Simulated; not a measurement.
**CdTe: stackings**

The question, for CdTe: how other stackings of the layers compare in energy and gap; the parent structure is relaxed first.

Program: an electronic-structure code. Level of theory: DFT PBE, scalar-relativistic, plane waves, PAW. These are calculated values, not measurements.

1 further run of the same task is left out (set aside as unsound or not needed).

### Step 1. The system as given

Symmetry: Fm-3m, No. 225, cubic system. Conventional cell: a = 6.410 Å, b = 6.410 Å, c = 6.410 Å, α = 90.00°, β = 90.00°, γ = 90.00°. Around Cd (site symmetry m-3m) lie 6 Te at 3.20 Å. Te (site symmetry m-3m) is surrounded by 6 Cd at 3.20 Å.

Structure file:

```
Cd Te
1.0
     4.53255    0.00000    0.00000
    -2.26628    3.92531    0.00000
     0.00000    0.00000   11.10245
Cd Te
3 3
Cartesian
  0.0000 0.0000 0.0000
  0.0000 2.6169 3.7008
  2.2663 1.3084 7.4016
  2.2663 1.3084 1.8504
  0.0000 0.0000 5.5512
  0.0000 2.6169 9.2520
```

This is a trial structure built by rule; it need not be a known or stable form of this composition.

### Step 2. Quick check of gap, pressure and forces

input.yaml reads:

```yaml
crystal:
  lattice:
    - [4.532554, 0.0, 0.0]
    - [-2.266277, 3.925307, 0.0]
    - [0.0, 0.0, 11.102446]
  atoms:
    - { symbol: Cd, position: [0.0, 0.0, 0.0] }
    - { symbol: Te, position: [0.66666667, 0.33333333, 0.16666667] }
    - { symbol: Cd, position: [0.33333333, 0.66666667, 0.33333333] }
    - { symbol: Te, position: [0.0, 0.0, 0.5] }
    - { symbol: Cd, position: [0.66666667, 0.33333333, 0.66666667] }
    - { symbol: Te, position: [0.33333333, 0.66666667, 0.83333333] }
basis:
  ecutwfc: 420
kpoints:
  mp_grid: { grid: [6, 6, 2] }
hamiltonian:
  xc: pbe
scf:
  occupations: { method: gaussian, width: 0.1 }
output:
  forces: true
  stress: true
  eigenvalues: true
```

Run with:

```console
> dft run input.yaml --threads 1 --pin off --max-ram 2560MiB --backend cpu --events-out ev --progress --plain --runs-dir out
```

Output (excerpt; [...] marks lines left out):

```text
Warning: RAYON_NUM_THREADS=1 ignored (pool sized by the plan → 1); use --threads N
[...]
Pseudopotentials: kind: paw
Pseudopotential: Cd, paw, valence charge 20, recommended cutoff 420 eV (normal), Cd.paw
Pseudopotential: Te, paw, valence charge 16, recommended cutoff 420 eV (normal), Te.paw
Functional definition: PBE
[...]
Crystal: 6 atoms, lattice volume = 197.531 Å³
Basis set: ecut = 420 eV, 3811 PW (Γ), exchange–correlation on 64×64×150 points (8 copies of the dense FFT grid, shifted against one another)
Bands: 65, of which v1, the nominal top of the filled ones, is band 54 counted from 1 (53 counted from 0)
Symmetry: 36 space group operations
Space group: Fm-3m (ITA 225), of the structure as read, at distance tolerance 5.8e-5 Å
[...]
SCF converged after 6 iterations
Free energy (F): -45704.515219 eV
[...]
E sigma→0 (E₀):  -45704.503915 eV
Entropy (-TS):   -0.022608 eV (-3.768 meV/atom)
Fermi energy:    7.898875 eV
[...]
--- Forces (eV/Å), atoms counted from 1 ---
  atom   1  Cd    -0.00000000    -0.00000000     0.00000000
  atom   2  Te    -0.00000000     0.00000000    -0.00000000
  atom   3  Cd    -0.00000000    -0.00000000     0.00000000
  atom   4  Te    -0.00000000     0.00000000     0.00000000
  atom   5  Cd    -0.00000000    -0.00000000     0.00000000
  atom   6  Te    -0.00000000     0.00000000     0.00000000
[...]
--- Stress (GPa, compression-positive) ---
       -4.364457       0.000000      -0.000000
        0.000000      -4.364457      -0.000000
       -0.000000       0.000000      -4.626202
  P = ⅓ Tr σ = -4.4517 GPa (-44.517 kbar)
--- Band table (eV; the first three rows and the last of 14) ---
[...]
```

It took 18 s on 1 thread of Intel Xeon at 2.50GHz (Skylake/Cascade Lake), shared host; peak memory 0.51 GiB.

From the probe: pressure -4.5 GPa, largest force 0.00 eV/Å, gap on this mesh none (metal). The gap decides the next run's mesh: 12×12×4 points.

### Step 3. The relaxation

Changes to input.yaml since step 2:

```diff
@@ -15,3 +15,3 @@
 kpoints:
-  mp_grid: { grid: [6, 6, 2] }
+  mp_grid: { grid: [12, 12, 4] }
 hamiltonian:
@@ -24 +24,6 @@
   eigenvalues: true
+relax:
+  adjacent_minimum: "off"
+  f_tol: 0.005
+  max_steps: 80
+  cell: { stress_tol: 0.05 }
```

Run with:

```console
> dft run input.yaml --threads 1 --pin off --max-ram 2560MiB --backend cpu --events-out ev --progress --plain --runs-dir out
```

Output:

```text
Warning: RAYON_NUM_THREADS=1 ignored (pool sized by the plan → 1); use --threads N
Engine: dft, x86_64-unknown-linux-gnu
[... 4 set-up lines as earlier in the session ...]
  parameter kappa = 0.804
  parameter beta = 0.06672455060314922
  exchange = pbe_x(kappa = kappa, mu = beta*pi^2/3)
  correlation = pbe_c(beta = beta)
Crystal: 6 atoms, lattice volume = 197.531 Å³
Basis set: ecut = 420 eV, 3811 PW (Γ), exchange–correlation on 64×64×150 points (8 copies of the dense FFT grid, shifted against one another)
Bands: 65, of which v1, the nominal top of the filled ones, is band 54 counted from 1 (53 counted from 0)
[... 2 set-up lines as earlier in the session ...]
k-points: 69 of 576
Non-local potential: Cd, projectors of the file, l = 0: 3, l = 1: 2, l = 2: 2, l = 3: 1
Non-local potential: Te, projectors of the file, l = 0: 2, l = 1: 2, l = 2: 2, l = 3: 2
PAW form: soft (Blöchl's): semilocal exchange-correlation on the pseudo side does not see the compensation charge
PAW one-centre angular grid: Cd, 590 points (default); XC on 64 Gauss nodes
PAW one-centre angular grid: Te, 590 points (default); XC on 64 Gauss nodes
Initial density: superposition of atomic densities (neutral atoms: chi_scale 0, normalization atom), corrected by the library's trained network
Initial wavefunctions: pseudopotential atomic-orbital guess
Functional: x = pbe(κ = 0.804, μ = 0.2195149727645171), c = pbe(β = 0.06672455060314922)
SCF iter   1: F=—  HF=-45704.536153 eV  |F-HF|=—  |Δ(HF+E_count)|=         —  Δρ=1.06e-3  dr2=5.05e-3  ethr=1.77e-3  ⟨swp⟩=6.4  Hψ=16119  notcnv=0  defer=33
preconditioner: auto → LDOS  [metal: Δε(μ)=0.009 eV  Ē_g=10.573 eV  σ=0.100 eV  W_gap=0.05  n_scr=50 (ndim 8)  ℏωp=19.4 eV  f_vac=0.048  D(μ)=4.18/eV (n_scr^D=24)  β→1.0]
SCF iter   2: F=—  HF=-45704.536331 eV  |F-HF|=—  |Δ(HF+E_count)|=   1.78e-4  Δρ=3.51e-4  dr2=2.55e-4  ethr=4.68e-6  ⟨swp⟩=2.8  Hψ=7245  notcnv=0  defer=51
SCF iter   3: F=—  HF=-45704.536398 eV  |F-HF|=—  |Δ(HF+E_count)|=   6.71e-5  Δρ=2.29e-4  dr2=7.32e-5  ethr=2.36e-7  ⟨swp⟩=2.0  Hψ=7704  notcnv=0  defer=51
SCF iter   4: F=—  HF=-45704.536401 eV  |F-HF|=—  |Δ(HF+E_count)|=   3.19e-6  Δρ=5.74e-5  dr2=3.53e-6  ethr=6.78e-8  ⟨swp⟩=2.0  Hψ=7905  notcnv=0  defer=51
iter 5 did not close the SCF: its close was put off for the readings that it lacked (scf_convergence_deferred on its scf_iter line)
SCF iter   5: F=-45704.536404 eV  HF=-45704.536403 eV  |F-HF|=2.51e-7  |Δ(HF+E_count)|=   2.56e-6  Δρ=8.83e-6  dr2=8.74e-8  ethr=3.27e-9  ⟨swp⟩=2.0  Hψ=7911  notcnv=0  defer=51
SCF iter   6: F=-45704.536404 eV  HF=-45704.536404 eV  |F-HF|=1.23e-9  |Δ(HF+E_count)|=   2.90e-7  Δρ=1.55e-6  dr2=5.80e-9  ethr=8.09e-11  ⟨swp⟩=8.7  Hψ=20099  notcnv=0
SCF 1 converged in 6 iterations: F = -45704.536404 eV  dr2 = 5.80e-9
relax step   1: F+E_penalty+E_count = -45704.53640368 eV  Δ(F+E_penalty+E_count) = +0.000e0 eV  max|allowed force component| = 2.235e-26 eV/Å  Δτ_max = 0.0000 Å  P = -4.522 GPa  Ω = 197.531 Å³  (6 SCF iters, dr2 threshold 1.00e-7 eV, accepted)
Crystal: 6 atoms, lattice volume = 170.127 Å³
Basis set: ecut = 420 eV, 3245 PW (Γ), exchange–correlation on 64×64×150 points (8 copies of the dense FFT grid, shifted against one another)
Initial density: handed on by an earlier stage of this run
Initial wavefunctions: those handed on with the density
iter 1 solved again at ethr=7.92e-6 eV; its pass at ethr=3.10e-3 eV (dr2=8.56e-3 eV) is discarded
SCF iter   1: F=—  HF=-45704.947711 eV  |F-HF|=—  |Δ(HF+E_count)|=         —  Δρ=2.22e-3  dr2=8.43e-3  ethr=7.92e-6  ⟨swp⟩=2.4  Hψ=24983  notcnv=0
preconditioner: auto → LDOS  [metal: Δε(μ)=0.013 eV  Ē_g=11.153 eV  σ=0.100 eV  W_gap=0.07  n_scr=50 (ndim 8)  ℏωp=20.9 eV  f_vac=0.018  D(μ)=3.35/eV (n_scr^D=24)  β→1.0]
SCF iter   2: F=—  HF=-45704.947564 eV  |F-HF|=—  |Δ(HF+E_count)|=   1.47e-4  Δρ=4.82e-4  dr2=6.83e-4  ethr=7.80e-6  ⟨swp⟩=2.8  Hψ=7246  notcnv=0
SCF iter   3: F=—  HF=-45704.947493 eV  |F-HF|=—  |Δ(HF+E_count)|=   7.04e-5  Δρ=1.70e-4  dr2=3.94e-5  ethr=6.32e-7  ⟨swp⟩=2.0  Hψ=7398  notcnv=0
SCF iter   4: F=—  HF=-45704.947503 eV  |F-HF|=—  |Δ(HF+E_count)|=   9.25e-6  Δρ=5.05e-5  dr2=3.50e-6  ethr=3.65e-8  ⟨swp⟩=2.0  Hψ=7395  notcnv=0
SCF iter   5: F=-45704.947502 eV  HF=-45704.947502 eV  |F-HF|=3.93e-7  |Δ(HF+E_count)|=   6.09e-7  Δρ=2.30e-5  dr2=4.77e-7  ethr=5.56e-10  ⟨swp⟩=8.2  Hψ=20248  notcnv=0
SCF 2 converged in 5 iterations: F = -45704.947502 eV  dr2 = 4.77e-7
relax step   2: F+E_penalty+E_count = -45704.94750168 eV  Δ(F+E_penalty+E_count) = -4.111e-1 eV  max|allowed force component| = 1.282e-26 eV/Å  Δτ_max = 0.0000 Å  P = +0.612 GPa  Ω = 170.127 Å³  energy of the carried Pulay correction = +6.612e-3 eV  (5 SCF iters, dr2 threshold 6.00e-7 eV, accepted)
Crystal: 6 atoms, lattice volume = 172.988 Å³
Basis set: ecut = 420 eV, 3401 PW (Γ), exchange–correlation on 64×64×150 points (8 copies of the dense FFT grid, shifted against one another)
iter 1 solved again at ethr=1.08e-7 eV; its pass at ethr=3.10e-3 eV (dr2=1.17e-4 eV) is discarded
SCF iter   1: F=—  HF=-45704.950420 eV  |F-HF|=—  |Δ(HF+E_count)|=         —  Δρ=2.58e-4  dr2=1.17e-4  ethr=1.08e-7  ⟨swp⟩=3.0  Hψ=22231  notcnv=0
preconditioner: auto → LDOS  [metal: Δε(μ)=0.017 eV  Ē_g=11.064 eV  σ=0.100 eV  W_gap=0.10  n_scr=50 (ndim 8)  ℏωp=20.7 eV  f_vac=0.028  D(μ)=3.51/eV (n_scr^D=24)  β→1.0]
SCF iter   2: F=—  HF=-45704.950460 eV  |F-HF|=—  |Δ(HF+E_count)|=   4.04e-5  Δρ=7.24e-5  dr2=1.13e-5  ethr=1.08e-7  ⟨swp⟩=2.8  Hψ=7260  notcnv=0
SCF iter   3: F=—  HF=-45704.950460 eV  |F-HF|=—  |Δ(HF+E_count)|=   4.89e-7  Δρ=4.44e-5  dr2=2.27e-6  ethr=1.04e-8  ⟨swp⟩=2.0  Hψ=8016  notcnv=0
SCF iter   4: F=-45704.950459 eV  HF=-45704.950459 eV  |F-HF|=1.19e-7  |Δ(HF+E_count)|=   8.47e-7  Δρ=9.02e-6  dr2=1.38e-7  ethr=5.56e-10  ⟨swp⟩=6.6  Hψ=18129  notcnv=0
SCF 3 converged in 4 iterations: F = -45704.950459 eV  dr2 = 1.38e-7
relax step   3: F+E_penalty+E_count = -45704.95045885 eV  Δ(F+E_penalty+E_count) = -2.957e-3 eV  max|allowed force component| = 9.802e-27 eV/Å  Δτ_max = 0.0000 Å  P = -0.182 GPa  Ω = 172.988 Å³  energy of the carried Pulay correction = +5.841e-3 eV  (4 SCF iters, dr2 threshold 6.00e-7 eV, accepted)
Crystal: 6 atoms, lattice volume = 172.322 Å³
iter 1 solved again at ethr=8.50e-8 eV; its pass at ethr=3.10e-3 eV (dr2=9.18e-5 eV) is discarded
SCF iter   1: F=—  HF=-45704.950991 eV  |F-HF|=—  |Δ(HF+E_count)|=         —  Δρ=6.25e-5  dr2=5.48e-6  ethr=8.50e-8  ⟨swp⟩=3.0  Hψ=17952  notcnv=0
preconditioner: auto → LDOS  [metal: Δε(μ)=0.022 eV  Ē_g=11.081 eV  σ=0.100 eV  W_gap=0.12  n_scr=50 (ndim 8)  ℏωp=20.8 eV  f_vac=0.026  D(μ)=3.48/eV (n_scr^D=24)  β→1.0]
SCF iter   2: F=—  HF=-45704.951026 eV  |F-HF|=—  |Δ(HF+E_count)|=   3.46e-5  Δρ=2.57e-5  dr2=9.13e-7  ethr=5.08e-9  ⟨swp⟩=3.0  Hψ=9047  notcnv=0
SCF iter   3: F=—  HF=-45704.951026 eV  |F-HF|=—  |Δ(HF+E_count)|=   1.03e-7  Δρ=1.64e-5  dr2=2.92e-7  ethr=8.45e-10  ⟨swp⟩=2.0  Hψ=8222  notcnv=0
SCF iter   4: F=-45704.951026 eV  HF=-45704.951026 eV  |F-HF|=1.14e-8  |Δ(HF+E_count)|=   9.89e-8  Δρ=3.58e-6  dr2=1.49e-8  ethr=7.80e-11  ⟨swp⟩=5.4  Hψ=20019  notcnv=0
SCF 4 converged in 4 iterations: F = -45704.951026 eV  dr2 = 1.49e-8
relax step   4: F+E_penalty+E_count = -45704.95102578 eV  Δ(F+E_penalty+E_count) = -5.669e-4 eV  max|allowed force component| = 3.918e-26 eV/Å  Δτ_max = 0.0000 Å  P = -0.004 GPa  Ω = 172.322 Å³  energy of the carried Pulay correction = +6.018e-3 eV  (4 SCF iters, dr2 threshold 8.43e-8 eV, accepted)
Basis set: ecut = 420 eV, 3401 PW (Γ), exchange–correlation on 60×60×144 points (8 copies of the dense FFT grid, shifted against one another)
Initial wavefunctions: pseudopotential atomic-orbital guess (no wavefunctions were taken with the density)
iter 1 solved again at ethr=7.77e-8 eV; its pass at ethr=3.10e-3 eV (dr2=8.39e-5 eV) is discarded
SCF iter   1: F=—  HF=-45704.945602 eV  |F-HF|=—  |Δ(HF+E_count)|=         —  Δρ=2.50e-4  dr2=1.68e-5  ethr=7.77e-8  ⟨swp⟩=4.0  Hψ=27986  notcnv=0
preconditioner: auto → LDOS  [metal: Δε(μ)=0.022 eV  Ē_g=11.081 eV  σ=0.100 eV  W_gap=0.12  n_scr=50 (ndim 8)  ℏωp=20.8 eV  f_vac=0.027  D(μ)=3.48/eV (n_scr^D=24)  β→1.0]
SCF iter   2: F=—  HF=-45704.945549 eV  |F-HF|=—  |Δ(HF+E_count)|=   5.30e-5  Δρ=1.19e-4  dr2=1.43e-5  ethr=1.56e-8  ⟨swp⟩=2.0  Hψ=8218  notcnv=0
SCF iter   3: F=—  HF=-45704.945542 eV  |F-HF|=—  |Δ(HF+E_count)|=   6.87e-6  Δρ=3.83e-5  dr2=1.48e-6  ethr=1.33e-8  ⟨swp⟩=2.0  Hψ=8194  notcnv=0
SCF iter   4: F=—  HF=-45704.945497 eV  |F-HF|=—  |Δ(HF+E_count)|=   4.55e-5  Δρ=6.71e-6  dr2=4.78e-8  ethr=1.37e-9  ⟨swp⟩=2.0  Hψ=7391  notcnv=0
SCF iter   5: F=—  HF=-45704.945497 eV  |F-HF|=—  |Δ(HF+E_count)|=   1.50e-8  Δρ=9.63e-7  dr2=9.03e-10  ethr=4.43e-11  ⟨swp⟩=2.0  Hψ=7964  notcnv=0
SCF iter   6: F=-45704.945497 eV  HF=-45704.945497 eV  |F-HF|=7.28e-12  |Δ(HF+E_count)|=  1.75e-10  Δρ=5.51e-8  dr2=6.13e-12  ethr=1.00e-12  ⟨swp⟩=4.5  Hψ=20249  notcnv=0
SCF 5 converged in 6 iterations: F = -45704.945497 eV  dr2 = 6.13e-12
relax step   5: F+E_penalty+E_count = -45704.94549663 eV  Δ(F+E_penalty+E_count) = +5.529e-3 eV  max|allowed force component| = 2.274e-27 eV/Å  Δτ_max = 0.0000 Å  P = -0.018 GPa  Ω = 172.322 Å³  stress off target by 1.80e-2 GPa  SCF on the basis re-selected at this cell (its energy is not comparable with the rows above)  (6 SCF iters)
basis re-selected at this cell: Δ(F+E_penalty+E_count) = +5.529e-3 eV, ΔP = -0.013 GPa vs the last step (what re-selecting the basis moved, of the pressure what is left beyond the Pulay correction that the steps carried, after the strain that the cell walked since its last selection, with what the two solves' SCF thresholds leave and, on support functions, any second-order correction that the steps lacked; it is no measure of the basis error at this ecutwfc). The dense FFT grid was sized anew with the basis: this SCF ran on 30×30×72 points, the steps before it on 32×32×75, so part of this shift can come from that change (see relax.cell in the input reference). This SCF's stress stands 1.80e-2 GPa from its target on what of the cell is left free (relax.cell.stress_tol is 5.00e-2 GPa) and its largest allowed force component is 2.27e-27 eV/Å (relax.f_tol is 5.00e-3 eV/Å): within both
SCF converged after 6 iterations
Free energy (F): -45704.945497 eV
Harris-Foulkes:  -45704.945497 eV  (|F-HF|=7.28e-12)
Internal energy: -45704.928085 eV  (E = F + TS)
E sigma→0 (E₀):  -45704.936791 eV
Entropy (-TS):   -0.017412 eV (-2.902 meV/atom)
Fermi energy:    9.868549 eV
--- Per-component energies (eV) ---
  E_band       = -2121.445191
  E_kinetic    = 2054.456972
  E_local      = -13839.303814  (includes V_loc(G=0)·N_el)
  E_nonlocal   = -829.757753
  E_hartree    = 7116.099148
  E_xc         = -901.793576
  E_vxc        = -975.649210  (∫ρ·V_xc dr)
  E_paw        = -26238.426478  (= ΣΔE_a)
  E_vpaw       = -2763.388988  (= ΣTr[D̂ρ^β])
  E_aug_tail   = -0.000574  (compensation charges beyond the density's cutoff)
  E_ewald      = -13066.202009
  E_smearing   = -0.017412  (= −TS)
  E_closure    = 0.000000  (closes the sum)
  Σ components = -45704.945497   (vs F -45704.945497, Δ=0.00e0)
--- Forces (eV/Å), atoms counted from 1 ---
  atom   1  Cd     0.00000000     0.00000000     0.00000000
  atom   2  Te    -0.00000000    -0.00000000    -0.00000000
  atom   3  Cd     0.00000000     0.00000000     0.00000000
  atom   4  Te     0.00000000    -0.00000000    -0.00000000
  atom   5  Cd     0.00000000     0.00000000     0.00000000
  atom   6  Te     0.00000000     0.00000000    -0.00000000
  max |Σ_I F_I| component: 3.59e-27 eV/Å
--- Stress (GPa, compression-positive) ---
       -0.018043      -0.000000       0.000000
       -0.000000      -0.018043      -0.000000
       -0.000000      -0.000000      -0.016958
  P = ⅓ Tr σ = -0.0177 GPa (-0.177 kbar)
--- Band table (eV; the first three rows and the last of 69) ---
  k-point 0: bands = ["-92.4012", "-92.4012", "-92.4012", "-53.4644", "-53.4644", "-53.4642", "-53.4641", "-53.4641", "-53.4641", "-53.4641", "-53.4640", "-53.4640", "-26.2754", "-26.2754", "-26.2753", "-26.2753", "-26.2753", "-26.2753", "-26.2711", "-26.2711", "-26.2702", "-26.2702", "-26.2702", "-26.2702", "-26.2691", "-26.2687", "-26.2687", "-1.6236", "-0.9033", "-0.9033", "1.5316", "1.5316", "1.5316", "1.5316", "1.6363", "1.6363", "1.6378", "1.6378", "1.6760", "1.6766", "1.6766", "1.7352", "1.7352", "1.7352", "1.7352", "5.6048", "5.6048", "9.4468", "9.4527", "9.4527", "9.7428", "9.7428", "9.7428", "9.7428", "10.1990", "12.7110", "12.7110", "14.5205", "14.5205", "14.5205", "14.5205", "14.7985", "14.7985", "17.0577", "17.0708"]
  k-point 1: bands = ["-92.4012", "-92.4012", "-92.4012", "-53.4644", "-53.4643", "-53.4642", "-53.4641", "-53.4641", "-53.4641", "-53.4641", "-53.4640", "-53.4640", "-26.2754", "-26.2754", "-26.2753", "-26.2753", "-26.2753", "-26.2753", "-26.2711", "-26.2711", "-26.2705", "-26.2705", "-26.2699", "-26.2699", "-26.2691", "-26.2689", "-26.2687", "-1.5695", "-1.1767", "-0.6693", "1.5054", "1.5054", "1.5676", "1.5676", "1.6143", "1.6293", "1.6293", "1.6552", "1.6739", "1.6807", "1.6807", "1.7144", "1.7144", "1.7506", "1.7506", "5.0275", "6.4545", "8.5907", "9.4742", "9.4742", "9.6321", "9.6321", "9.8367", "9.8367", "11.0068", "12.5267", "12.6795", "14.0824", "14.0824", "14.6618", "15.0903", "15.1870", "15.1870", "16.3894", "16.8250"]
  k-point 2: bands = ["-92.4012", "-92.4012", "-92.4012", "-53.4644", "-53.4643", "-53.4643", "-53.4641", "-53.4641", "-53.4641", "-53.4641", "-53.4641", "-53.4641", "-26.2753", "-26.2753", "-26.2753", "-26.2753", "-26.2753", "-26.2753", "-26.2708", "-26.2708", "-26.2708", "-26.2708", "-26.2698", "-26.2698", "-26.2690", "-26.2690", "-26.2686", "-1.4134", "-1.4134", "-0.5738", "1.4959", "1.4959", "1.6032", "1.6036", "1.6036", "1.6036", "1.6036", "1.6673", "1.6673", "1.6942", "1.6942", "1.6942", "1.6942", "1.7563", "1.7563", "4.8200", "7.4802", "7.4802", "9.5365", "9.5365", "9.5365", "9.5365", "9.8744", "9.8744", "11.9310", "11.9310", "12.6460", "13.9283", "13.9283", "14.6204", "15.6236", "15.6236", "16.0100", "16.0100", "16.0100"]
  k-point 68: bands = ["-92.4012", "-92.4012", "-92.4012", "-53.4643", "-53.4643", "-53.4643", "-53.4642", "-53.4642", "-53.4642", "-53.4642", "-53.4642", "-53.4642", "-26.2752", "-26.2752", "-26.2752", "-26.2747", "-26.2747", "-26.2747", "-26.2706", "-26.2706", "-26.2706", "-26.2701", "-26.2701", "-26.2701", "-26.2679", "-26.2679", "-26.2679", "-0.6549", "-0.6549", "-0.6549", "1.5539", "1.5539", "1.5539", "1.6737", "1.6737", "1.6737", "1.6888", "1.6888", "1.6888", "1.7769", "1.7769", "1.7769", "2.0703", "2.0703", "2.0703", "5.6190", "5.6190", "5.6190", "7.3446", "7.3446", "7.3446", "8.0529", "8.0529", "8.0529", "12.2416", "12.2416", "12.2416", "14.1448", "14.1448", "14.1448", "16.6512", "16.6512", "16.6512", "16.9276", "16.9276"]
--- Relaxed structure (4 steps of the walk, 4 accepted, 1 SCFs on fresh bases) ---
  F+E_penalty+E_count = -45704.94549663 eV   max|allowed force component| = 2.274e-27 eV/Å   (the final SCF, on the basis selected at the relaxed cell)
  cell:  # Å, volume = 172.3224 Å³
    - [4.3293935171490405, -4.5299990452765795e-33, -5.150853844275695e-17]
    - [-2.1646967585745203, 3.7493647688307292, 2.5754269221378476e-17]
    - [-1.2616965179009054e-16, 0.0, 10.61590396155133]
  atoms:
    - { symbol: Cd, position: [-5.621701103698578e-35, -2.5976532314835143e-35, 1.0401362458757423e-35] }
    - { symbol: Te, position: [0.6666666666666666, 0.33333333333333326, 0.16666666666666666] }
    - { symbol: Cd, position: [0.33333333333333326, 0.6666666666666665, 0.3333333333333333] }
    - { symbol: Te, position: [0.0, 1.7785372120326012e-35, 0.49999999999999994] }
    - { symbol: Cd, position: [0.6666666666666666, 0.33333333333333326, 0.6666666666666666] }
    - { symbol: Te, position: [0.33333333333333326, 0.6666666666666665, 0.8333333333333333] }
```

Run time: 8.7 min. Hardware: 1 thread of Intel Xeon at 2.50GHz (Skylake/Cascade Lake), shared host; peak memory 0.87 GiB.

The steps of the relaxation:

| step | E - E(step 1) (eV/cell) | largest force component (eV/Å) | pressure (GPa) | volume (Å³) |
| --- | --- | --- | --- | --- |
| 1 | 0.0000 | 0.0000 | -4.52 | 197.53 |
| 2 | -0.4111 | 0.0000 | 0.61 | 170.13 |
| 3 | -0.4141 | 0.0000 | -0.18 | 172.99 |
| 4 | -0.4146 | 0.0000 | 0.00 | 172.32 |
| 5 | -0.4091 | 0.0000 | -0.02 | 172.32 |

Step 1 is the start. Step 5 repeats the geometry before it on a plane-wave basis chosen anew for that cell, so its energy need not be comparable with the rows above.

|  | before | after | change |
| --- | --- | --- | --- |
| a (Å) | 4.533 | 4.329 | -4.5 % |
| b (Å) | 4.533 | 4.329 | -4.5 % |
| c (Å) | 11.102 | 10.616 | -4.4 % |
| volume (Å³/atom) | 32.92 | 28.72 | -12.8 % |
| shortest distance (Å) | 3.205 | 3.062 | -4.4 % |
| space group (0.01 Å) | Fm-3m | Fm-3m | same |

(Continued in part 2 of 4.)
